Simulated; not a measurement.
# CuI: the potential curve near its minimum

Wanted for CuI: the potential curve near its minimum.

Computed with an electronic-structure code (the levels named in each step, unless a step's input says otherwise).

### Step 1. The structure to begin with

Bond lengths: Cu1–I2 2.405 Å.

As a file:

```xyz
2

Cu    0.0000    0.0000    0.0000
I     0.0000    0.0000    2.4049
```

### Step 2. A rough first relaxation, PBE-D4/def2-SVP

This run stands in another session on the same molecule. It ended at:

```xyz
2

Cu    0.0000    0.0000    0.0178
I     0.0000    0.0000    2.3871
```

### Step 3. Relaxation, PBE0-D4/def2-TZVPP

This run stands in another session on the same molecule. It ended at:

```xyz
2

Cu    0.0000    0.0000    0.0151
I     0.0000    0.0000    2.3898
```

### Step 4. Bond length 2.0897 Å, PBE0-D4/def2-QZVPP

input.yaml reads:

```yaml
crystal:
  periodic: [false, false, false]
  atoms:
    - { symbol: Cu, position_ang: [0.0, 0.0, 0.0] }
    - { symbol: I, position_ang: [0.0, 0.0, 2.0897] }
basis:
  gaussian: { orbitals: def2-QZVPP.json }
hamiltonian:
  xc: pbe0
  dispersion: d4
```

Started as:

```sh
dft run input.yaml --threads 4 --pin off --max-ram 10240MiB --backend cpu --events-out ev --progress --plain --runs-dir out
```

The program printed (excerpt; [...] marks lines left out):

```text
Warning: RAYON_NUM_THREADS=4 ignored (pool sized by the plan → 4); use --threads N
[...]
Functional definition: PBE0
[...]
1086 factors; their error is unknown
[...]
mean field -52737.56478124 eV, -1938.0697589054 hartree, gradient 1.8e-5 eV, S^2 0.000000; 0 other end points of the search recorded, 0 dependent functions left out
reference -52737.56480960 eV, -1938.0697599475 hartree; 27, 27 occupied and 155, 155 virtual orbitals, 1086 factors
Total energy: -52737.60024286 eV, -1938.0710620959 hartree
```

Run time: 2.4 s. Hardware: 4 threads of Intel Xeon at 2.70GHz, shared host; peak memory 0.42 GiB.

### Step 5. Bond length 2.1847 Å, PBE0-D4/def2-QZVPP

input.yaml, as its differences from that of step 4:

```diff
@@ -4,3 +4,3 @@
     - { symbol: Cu, position_ang: [0.0, 0.0, 0.0] }
-    - { symbol: I, position_ang: [0.0, 0.0, 2.0897] }
+    - { symbol: I, position_ang: [0.0, 0.0, 2.1847] }
 basis:
```

Started as:

```sh
dft run input.yaml --threads 4 --pin off --max-ram 10240MiB --backend cpu --events-out ev --progress --plain --runs-dir out
```

The program printed (excerpt; [...] marks lines left out):

```text
Warning: RAYON_NUM_THREADS=4 ignored (pool sized by the plan → 4); use --threads N
[...]
[... 1 set-up line as earlier in the session ...]
[...]
1086 factors; their error is unknown
[...]
mean field -52737.92825946 eV, -1938.0831164835 hartree, gradient 1.3e-5 eV, S^2 0.000000; 0 other end points of the search recorded, 0 dependent functions left out
reference -52737.92828805 eV, -1938.0831175343 hartree; 27, 27 occupied and 155, 155 virtual orbitals, 1086 factors
Total energy: -52737.96365730 eV, -1938.0844173300 hartree
```

Wall time 2.5 s (4 threads of Intel Xeon at 2.70GHz, shared host); peak memory 0.42 GiB.

### Step 6. Bond length 2.2678 Å, PBE0-D4/def2-QZVPP

input.yaml, as its differences from that of step 5:

```diff
@@ -4,3 +4,3 @@
     - { symbol: Cu, position_ang: [0.0, 0.0, 0.0] }
-    - { symbol: I, position_ang: [0.0, 0.0, 2.1847] }
+    - { symbol: I, position_ang: [0.0, 0.0, 2.2678] }
 basis:
```

Started as:

```sh
dft run input.yaml --threads 4 --pin off --max-ram 10240MiB --backend cpu --events-out ev --progress --plain --runs-dir out
```

The program printed (excerpt; [...] marks lines left out):

```text
Warning: RAYON_NUM_THREADS=4 ignored (pool sized by the plan → 4); use --threads N
[...]
[... 1 set-up line as earlier in the session ...]
[...]
1086 factors; their error is unknown
[...]
mean field -52738.08622044 eV, -1938.0889214426 hartree, gradient 1.2e-5 eV, S^2 0.000000; 0 other end points of the search recorded, 0 dependent functions left out
reference -52738.08624923 eV, -1938.0889225004 hartree; 27, 27 occupied and 155, 155 virtual orbitals, 1086 factors
Total energy: -52738.12155248 eV, -1938.0902198711 hartree
```

Wall time 2.5 s (4 threads of Intel Xeon at 2.70GHz, shared host); peak memory 0.42 GiB.

### Step 7. Bond length 2.3272 Å, PBE0-D4/def2-QZVPP

input.yaml, as its differences from that of step 6:

```diff
@@ -4,3 +4,3 @@
     - { symbol: Cu, position_ang: [0.0, 0.0, 0.0] }
-    - { symbol: I, position_ang: [0.0, 0.0, 2.2678] }
+    - { symbol: I, position_ang: [0.0, 0.0, 2.3272] }
 basis:
```

Started as:

```sh
dft run input.yaml --threads 4 --pin off --max-ram 10240MiB --backend cpu --events-out ev --progress --plain --runs-dir out
```

The program printed (excerpt; [...] marks lines left out):

```text
Warning: RAYON_NUM_THREADS=4 ignored (pool sized by the plan → 4); use --threads N
[...]
[... 1 set-up line as earlier in the session ...]
[...]
1086 factors; their error is unknown
[...]
mean field -52738.13278740 eV, -1938.0906327466 hartree, gradient 1.5e-5 eV, S^2 0.000000; 0 other end points of the search recorded, 0 dependent functions left out
reference -52738.13281631 eV, -1938.0906338090 hartree; 27, 27 occupied and 155, 155 virtual orbitals, 1086 factors
Total energy: -52738.16806617 eV, -1938.0919292175 hartree
```

It took 2.3 s on 4 threads of Intel Xeon at 2.70GHz, shared host; peak memory 0.42 GiB.

### Step 8. Bond length 2.3747 Å, PBE0-D4/def2-QZVPP

input.yaml, as its differences from that of step 7:

```diff
@@ -4,3 +4,3 @@
     - { symbol: Cu, position_ang: [0.0, 0.0, 0.0] }
-    - { symbol: I, position_ang: [0.0, 0.0, 2.3272] }
+    - { symbol: I, position_ang: [0.0, 0.0, 2.3747] }
 basis:
```

Started as:

```sh
dft run input.yaml --threads 4 --pin off --max-ram 10240MiB --backend cpu --events-out ev --progress --plain --runs-dir out
```

The program printed (excerpt; [...] marks lines left out):

```text
Warning: RAYON_NUM_THREADS=4 ignored (pool sized by the plan → 4); use --threads N
[...]
[... 1 set-up line as earlier in the session ...]
[...]
1086 factors; their error is unknown
[...]
mean field -52738.13944830 eV, -1938.0908775302 hartree, gradient 1.6e-5 eV, S^2 0.000000; 0 other end points of the search recorded, 0 dependent functions left out
reference -52738.13947730 eV, -1938.0908785961 hartree; 27, 27 occupied and 155, 155 virtual orbitals, 1086 factors
Total energy: -52738.17468064 eV, -1938.0921722949 hartree
```

It took 2.4 s on 4 threads of Intel Xeon at 2.70GHz, shared host; peak memory 0.42 GiB.

### Step 9. Bond length 2.4341 Å, PBE0-D4/def2-QZVPP

input.yaml, as its differences from that of step 8:

```diff
@@ -4,3 +4,3 @@
     - { symbol: Cu, position_ang: [0.0, 0.0, 0.0] }
-    - { symbol: I, position_ang: [0.0, 0.0, 2.3747] }
+    - { symbol: I, position_ang: [0.0, 0.0, 2.4341] }
 basis:
```

Started as:

```sh
dft run input.yaml --threads 4 --pin off --max-ram 10240MiB --backend cpu --events-out ev --progress --plain --runs-dir out
```

The program printed (excerpt; [...] marks lines left out):

```text
Warning: RAYON_NUM_THREADS=4 ignored (pool sized by the plan → 4); use --threads N
[...]
[... 1 set-up line as earlier in the session ...]
[...]
1086 factors; their error is unknown
[...]
mean field -52738.11744766 eV, -1938.0900690218 hartree, gradient 1.8e-5 eV, S^2 0.000000; 0 other end points of the search recorded, 0 dependent functions left out
reference -52738.11747678 eV, -1938.0900700917 hartree; 27, 27 occupied and 155, 155 virtual orbitals, 1086 factors
Total energy: -52738.15261733 eV, -1938.0913614831 hartree
```

Run time: 3.1 s. Hardware: 4 threads of Intel Xeon at 2.70GHz, shared host; peak memory 0.41 GiB.

### Step 10. Bond length 2.5053 Å, PBE0-D4/def2-QZVPP

input.yaml, as its differences from that of step 9:

```diff
@@ -4,3 +4,3 @@
     - { symbol: Cu, position_ang: [0.0, 0.0, 0.0] }
-    - { symbol: I, position_ang: [0.0, 0.0, 2.4341] }
+    - { symbol: I, position_ang: [0.0, 0.0, 2.5053] }
 basis:
```

Started as:

```sh
dft run input.yaml --threads 4 --pin off --max-ram 10240MiB --backend cpu --events-out ev --progress --plain --runs-dir out
```

The program printed (excerpt; [...] marks lines left out):

```text
Warning: RAYON_NUM_THREADS=4 ignored (pool sized by the plan → 4); use --threads N
[...]
[... 1 set-up line as earlier in the session ...]
[...]
1086 factors; their error is unknown
[...]
mean field -52738.05661258 eV, -1938.0878333736 hartree, gradient 2.4e-5 eV, S^2 0.000000; 0 other end points of the search recorded, 0 dependent functions left out
reference -52738.05664182 eV, -1938.0878344482 hartree; 27, 27 occupied and 155, 155 virtual orbitals, 1086 factors
Total energy: -52738.09170134 eV, -1938.0891228619 hartree
```

Run time: 2.9 s. Hardware: 4 threads of Intel Xeon at 2.70GHz, shared host; peak memory 0.42 GiB.

### Step 11. Bond length 2.5884 Å, PBE0-D4/def2-QZVPP

input.yaml, as its differences from that of step 10:

```diff
@@ -4,3 +4,3 @@
     - { symbol: Cu, position_ang: [0.0, 0.0, 0.0] }
-    - { symbol: I, position_ang: [0.0, 0.0, 2.5053] }
+    - { symbol: I, position_ang: [0.0, 0.0, 2.5884] }
 basis:
```

Started as:

```sh
dft run input.yaml --threads 4 --pin off --max-ram 10240MiB --backend cpu --events-out ev --progress --plain --runs-dir out
```

The program printed (excerpt; [...] marks lines left out):

```text
Warning: RAYON_NUM_THREADS=4 ignored (pool sized by the plan → 4); use --threads N
[...]
[... 1 set-up line as earlier in the session ...]
[...]
1086 factors; their error is unknown
[...]
mean field -52737.95105890 eV, -1938.0839543474 hartree, gradient 2.4e-5 eV, S^2 0.000000; 0 other end points of the search recorded, 0 dependent functions left out
reference -52737.95108828 eV, -1938.0839554271 hartree; 27, 27 occupied and 155, 155 virtual orbitals, 1086 factors
Total energy: -52737.98604937 eV, -1938.0852402235 hartree
```

It took 2.4 s on 4 threads of Intel Xeon at 2.70GHz, shared host; peak memory 0.41 GiB.

### Step 12. Bond length 2.7071 Å, PBE0-D4/def2-QZVPP

input.yaml, as its differences from that of step 11:

```diff
@@ -4,3 +4,3 @@
     - { symbol: Cu, position_ang: [0.0, 0.0, 0.0] }
-    - { symbol: I, position_ang: [0.0, 0.0, 2.5884] }
+    - { symbol: I, position_ang: [0.0, 0.0, 2.7071] }
 basis:
```

Started as:

```sh
dft run input.yaml --threads 4 --pin off --max-ram 10240MiB --backend cpu --events-out ev --progress --plain --runs-dir out
```

The program printed (excerpt; [...] marks lines left out):

```text
Warning: RAYON_NUM_THREADS=4 ignored (pool sized by the plan → 4); use --threads N
[...]
[... 1 set-up line as earlier in the session ...]
[...]
1086 factors; their error is unknown
[...]
mean field -52737.75843636 eV, -1938.0768755997 hartree, gradient 2.2e-5 eV, S^2 0.000000; 0 other end points of the search recorded, 0 dependent functions left out
reference -52737.75846593 eV, -1938.0768766864 hartree; 27, 27 occupied and 155, 155 virtual orbitals, 1086 factors
Total energy: -52737.79330677 eV, -1938.0781570637 hartree
```

It took 2 s on 4 threads of Intel Xeon at 2.70GHz, shared host; peak memory 0.41 GiB.

### Step 13. Bond length 2.0897 Å, PBE-D4/def2-QZVPP

input.yaml reads:

```yaml
crystal:
  periodic: [false, false, false]
  atoms:
    - { symbol: Cu, position_ang: [0.0, 0.0, 0.0] }
    - { symbol: I, position_ang: [0.0, 0.0, 2.0897] }
basis:
  gaussian: { orbitals: def2-QZVPP.json }
hamiltonian:
  xc: pbe
  dispersion: d4
```

Started as:

```sh
dft run input.yaml --threads 4 --pin off --max-ram 10240MiB --backend cpu --events-out ev --progress --plain --runs-dir out
```

The program printed (excerpt; [...] marks lines left out):

```text
Warning: RAYON_NUM_THREADS=4 ignored (pool sized by the plan → 4); use --threads N
[...]
Functional definition: PBE
[...]
949 factors; their error is unknown
[...]
mean field -52736.95558797 eV, -1938.0473714654 hartree, gradient 5.5e-5 eV, S^2 0.000000; 0 other end points of the search recorded, 0 dependent functions left out
reference -52736.95562514 eV, -1938.0473728317 hartree; 27, 27 occupied and 155, 155 virtual orbitals, 949 factors
Total energy: -52736.99780376 eV, -1938.0489228670 hartree
```

Wall time 1.6 s (4 threads of Intel Xeon at 2.70GHz, shared host); peak memory 0.22 GiB.

### Step 14. Bond length 2.1847 Å, PBE-D4/def2-QZVPP

input.yaml, as its differences from that of step 13:

```diff
@@ -4,3 +4,3 @@
     - { symbol: Cu, position_ang: [0.0, 0.0, 0.0] }
-    - { symbol: I, position_ang: [0.0, 0.0, 2.0897] }
+    - { symbol: I, position_ang: [0.0, 0.0, 2.1847] }
 basis:
```

Started as:

```sh
dft run input.yaml --threads 4 --pin off --max-ram 10240MiB --backend cpu --events-out ev --progress --plain --runs-dir out
```

The program printed (excerpt; [...] marks lines left out):

```text
Warning: RAYON_NUM_THREADS=4 ignored (pool sized by the plan → 4); use --threads N
[...]
[... 1 set-up line as earlier in the session ...]
[...]
949 factors; their error is unknown
[...]
mean field -52737.31175624 eV, -1938.0604604080 hartree, gradient 6.2e-5 eV, S^2 0.000000; 0 other end points of the search recorded, 0 dependent functions left out
reference -52737.31179365 eV, -1938.0604617829 hartree; 27, 27 occupied and 155, 155 virtual orbitals, 949 factors
Total energy: -52737.35387290 eV, -1938.0620081666 hartree
```

Run time: 1.6 s. Hardware: 4 threads of Intel Xeon at 2.70GHz, shared host; peak memory 0.22 GiB.

### Step 15. Bond length 2.2678 Å, PBE-D4/def2-QZVPP

input.yaml, as its differences from that of step 14:

```diff
@@ -4,3 +4,3 @@
     - { symbol: Cu, position_ang: [0.0, 0.0, 0.0] }
-    - { symbol: I, position_ang: [0.0, 0.0, 2.1847] }
+    - { symbol: I, position_ang: [0.0, 0.0, 2.2678] }
 basis:
```

Started as:

```sh
dft run input.yaml --threads 4 --pin off --max-ram 10240MiB --backend cpu --events-out ev --progress --plain --runs-dir out
```

The program printed (excerpt; [...] marks lines left out):

```text
Warning: RAYON_NUM_THREADS=4 ignored (pool sized by the plan → 4); use --threads N
[...]
[... 1 set-up line as earlier in the session ...]
[...]
949 factors; their error is unknown
[...]
mean field -52737.46289471 eV, -1938.0660146444 hartree, gradient 6.7e-5 eV, S^2 0.000000; 0 other end points of the search recorded, 0 dependent functions left out
reference -52737.46293232 eV, -1938.0660160266 hartree; 27, 27 occupied and 155, 155 virtual orbitals, 949 factors
Total energy: -52737.50490791 eV, -1938.0675586010 hartree
```

Wall time 1.3 s (4 threads of Intel Xeon at 2.70GHz, shared host); peak memory 0.22 GiB.

### Step 16. Bond length 2.3272 Å, PBE-D4/def2-QZVPP

input.yaml, as its differences from that of step 15:

```diff
@@ -4,3 +4,3 @@
     - { symbol: Cu, position_ang: [0.0, 0.0, 0.0] }
-    - { symbol: I, position_ang: [0.0, 0.0, 2.2678] }
+    - { symbol: I, position_ang: [0.0, 0.0, 2.3272] }
 basis:
```

Started as:

```sh
dft run input.yaml --threads 4 --pin off --max-ram 10240MiB --backend cpu --events-out ev --progress --plain --runs-dir out
```

The program printed (excerpt; [...] marks lines left out):

```text
Warning: RAYON_NUM_THREADS=4 ignored (pool sized by the plan → 4); use --threads N
[...]
[... 1 set-up line as earlier in the session ...]
[...]
949 factors; their error is unknown
[...]
mean field -52737.50480894 eV, -1938.0675549637 hartree, gradient 7.4e-5 eV, S^2 0.000000; 0 other end points of the search recorded, 0 dependent functions left out
reference -52737.50484668 eV, -1938.0675563509 hartree; 27, 27 occupied and 155, 155 virtual orbitals, 949 factors
Total energy: -52737.54673755 eV, -1938.0690958118 hartree
```

Wall time 1.3 s (4 threads of Intel Xeon at 2.70GHz, shared host); peak memory 0.21 GiB.

### Step 17. Bond length 2.3747 Å, PBE-D4/def2-QZVPP

input.yaml, as its differences from that of step 16:

```diff
@@ -4,3 +4,3 @@
     - { symbol: Cu, position_ang: [0.0, 0.0, 0.0] }
-    - { symbol: I, position_ang: [0.0, 0.0, 2.3272] }
+    - { symbol: I, position_ang: [0.0, 0.0, 2.3747] }
 basis:
```

Started as:

```sh
dft run input.yaml --threads 4 --pin off --max-ram 10240MiB --backend cpu --events-out ev --progress --plain --runs-dir out
```

The program printed (excerpt; [...] marks lines left out):

```text
Warning: RAYON_NUM_THREADS=4 ignored (pool sized by the plan → 4); use --threads N
[...]
[... 1 set-up line as earlier in the session ...]
[...]
949 factors; their error is unknown
[...]
mean field -52737.50806537 eV, -1938.0676746354 hartree, gradient 2.6e-5 eV, S^2 0.000000; 0 other end points of the search recorded, 0 dependent functions left out
reference -52737.50810321 eV, -1938.0676760262 hartree; 27, 27 occupied and 155, 155 virtual orbitals, 949 factors
Total energy: -52737.54991962 eV, -1938.0692127507 hartree
```

Wall time 1.4 s (4 threads of Intel Xeon at 2.70GHz, shared host); peak memory 0.21 GiB.

### Step 18. Bond length 2.4341 Å, PBE-D4/def2-QZVPP

input.yaml, as its differences from that of step 17:

```diff
@@ -4,3 +4,3 @@
     - { symbol: Cu, position_ang: [0.0, 0.0, 0.0] }
-    - { symbol: I, position_ang: [0.0, 0.0, 2.3747] }
+    - { symbol: I, position_ang: [0.0, 0.0, 2.4341] }
 basis:
```

Started as:

```sh
dft run input.yaml --threads 4 --pin off --max-ram 10240MiB --backend cpu --events-out ev --progress --plain --runs-dir out
```

The program printed (excerpt; [...] marks lines left out):

```text
Warning: RAYON_NUM_THREADS=4 ignored (pool sized by the plan → 4); use --threads N
[...]
[... 1 set-up line as earlier in the session ...]
[...]
949 factors; their error is unknown
[...]
mean field -52737.48233889 eV, -1938.0667292047 hartree, gradient 3.3e-5 eV, S^2 0.000000; 0 other end points of the search recorded, 0 dependent functions left out
reference -52737.48237685 eV, -1938.0667305998 hartree; 27, 27 occupied and 155, 155 virtual orbitals, 949 factors
Total energy: -52737.52409167 eV, -1938.0682635913 hartree
```

It took 1.4 s on 4 threads of Intel Xeon at 2.70GHz, shared host; peak memory 0.21 GiB.

### Step 19. Bond length 2.5053 Å, PBE-D4/def2-QZVPP

input.yaml, as its differences from that of step 18:

```diff
@@ -4,3 +4,3 @@
     - { symbol: Cu, position_ang: [0.0, 0.0, 0.0] }
-    - { symbol: I, position_ang: [0.0, 0.0, 2.4341] }
+    - { symbol: I, position_ang: [0.0, 0.0, 2.5053] }
 basis:
```

Started as:

```sh
dft run input.yaml --threads 4 --pin off --max-ram 10240MiB --backend cpu --events-out ev --progress --plain --runs-dir out
```

The program printed (excerpt; [...] marks lines left out):

```text
Warning: RAYON_NUM_THREADS=4 ignored (pool sized by the plan → 4); use --threads N
[...]
[... 1 set-up line as earlier in the session ...]
[...]
949 factors; their error is unknown
[...]
mean field -52737.41797909 eV, -1938.0643640256 hartree, gradient 4.2e-5 eV, S^2 0.000000; 0 other end points of the search recorded, 0 dependent functions left out
reference -52737.41801718 eV, -1938.0643654254 hartree; 27, 27 occupied and 155, 155 virtual orbitals, 949 factors
Total energy: -52737.45959856 eV, -1938.0658935131 hartree
```

It took 1.5 s on 4 threads of Intel Xeon at 2.70GHz, shared host; peak memory 0.21 GiB.

### Step 20. Bond length 2.5884 Å, PBE-D4/def2-QZVPP

input.yaml, as its differences from that of step 19:

```diff
@@ -4,3 +4,3 @@
     - { symbol: Cu, position_ang: [0.0, 0.0, 0.0] }
-    - { symbol: I, position_ang: [0.0, 0.0, 2.5053] }
+    - { symbol: I, position_ang: [0.0, 0.0, 2.5884] }
 basis:
```

Started as:

```sh
dft run input.yaml --threads 4 --pin off --max-ram 10240MiB --backend cpu --events-out ev --progress --plain --runs-dir out
```

The program printed (excerpt; [...] marks lines left out):

```text
Warning: RAYON_NUM_THREADS=4 ignored (pool sized by the plan → 4); use --threads N
[...]
[... 1 set-up line as earlier in the session ...]
[...]
949 factors; their error is unknown
[...]
mean field -52737.30980778 eV, -1938.0603888036 hartree, gradient 4.6e-5 eV, S^2 0.000000; 0 other end points of the search recorded, 0 dependent functions left out
reference -52737.30984601 eV, -1938.0603902083 hartree; 27, 27 occupied and 155, 155 virtual orbitals, 949 factors
Total energy: -52737.35125958 eV, -1938.0619121291 hartree
```

Run time: 1.4 s. Hardware: 4 threads of Intel Xeon at 2.70GHz, shared host; peak memory 0.21 GiB.

### Step 21. Bond length 2.7071 Å, PBE-D4/def2-QZVPP

input.yaml, as its differences from that of step 20:

```diff
@@ -4,3 +4,3 @@
     - { symbol: Cu, position_ang: [0.0, 0.0, 0.0] }
-    - { symbol: I, position_ang: [0.0, 0.0, 2.5884] }
+    - { symbol: I, position_ang: [0.0, 0.0, 2.7071] }
 basis:
```

Started as:

```sh
dft run input.yaml --threads 4 --pin off --max-ram 10240MiB --backend cpu --events-out ev --progress --plain --runs-dir out
```

The program printed (excerpt; [...] marks lines left out):

```text
Warning: RAYON_NUM_THREADS=4 ignored (pool sized by the plan → 4); use --threads N
[...]
[... 1 set-up line as earlier in the session ...]
[...]
949 factors; their error is unknown
[...]
mean field -52737.11645255 eV, -1938.0532831299 hartree, gradient 1.8e-5 eV, S^2 0.000000; 0 other end points of the search recorded, 0 dependent functions left out
reference -52737.11649095 eV, -1938.0532845408 hartree; 27, 27 occupied and 155, 155 virtual orbitals, 949 factors
Total energy: -52737.15767274 eV, -1938.0547979439 hartree
```

Run time: 1.9 s. Hardware: 4 threads of Intel Xeon at 2.70GHz, shared host; peak memory 0.21 GiB.

### Step 22. Bond length 2.0897 Å, r2SCAN-D4/def2-QZVPP

input.yaml reads:

```yaml
crystal:
  periodic: [false, false, false]
  atoms:
    - { symbol: Cu, position_ang: [0.0, 0.0, 0.0] }
    - { symbol: I, position_ang: [0.0, 0.0, 2.0897] }
basis:
  gaussian: { orbitals: def2-QZVPP.json }
hamiltonian:
  xc: r2scan
  dispersion: d4
```

Started as:

```sh
dft run input.yaml --threads 4 --pin off --max-ram 10240MiB --backend cpu --events-out ev --progress --plain --runs-dir out
```

The program printed (excerpt; [...] marks lines left out):

```text
Warning: RAYON_NUM_THREADS=4 ignored (pool sized by the plan → 4); use --threads N
[...]
Functional definition: r2SCAN
[...]
949 factors; their error is unknown
[...]
mean field -52746.62010759 eV, -1938.4025360105 hartree, gradient 6.6e-5 eV, S^2 0.000000; 0 other end points of the search recorded, 0 dependent functions left out
reference -52746.62012033 eV, -1938.4025364788 hartree; 27, 27 occupied and 155, 155 virtual orbitals, 949 factors
Total energy: -52746.62727644 eV, -1938.4027994612 hartree
```

Wall time 2.5 s (4 threads of Intel Xeon at 2.70GHz, shared host); peak memory 0.24 GiB.

[end of part 1 of 2]
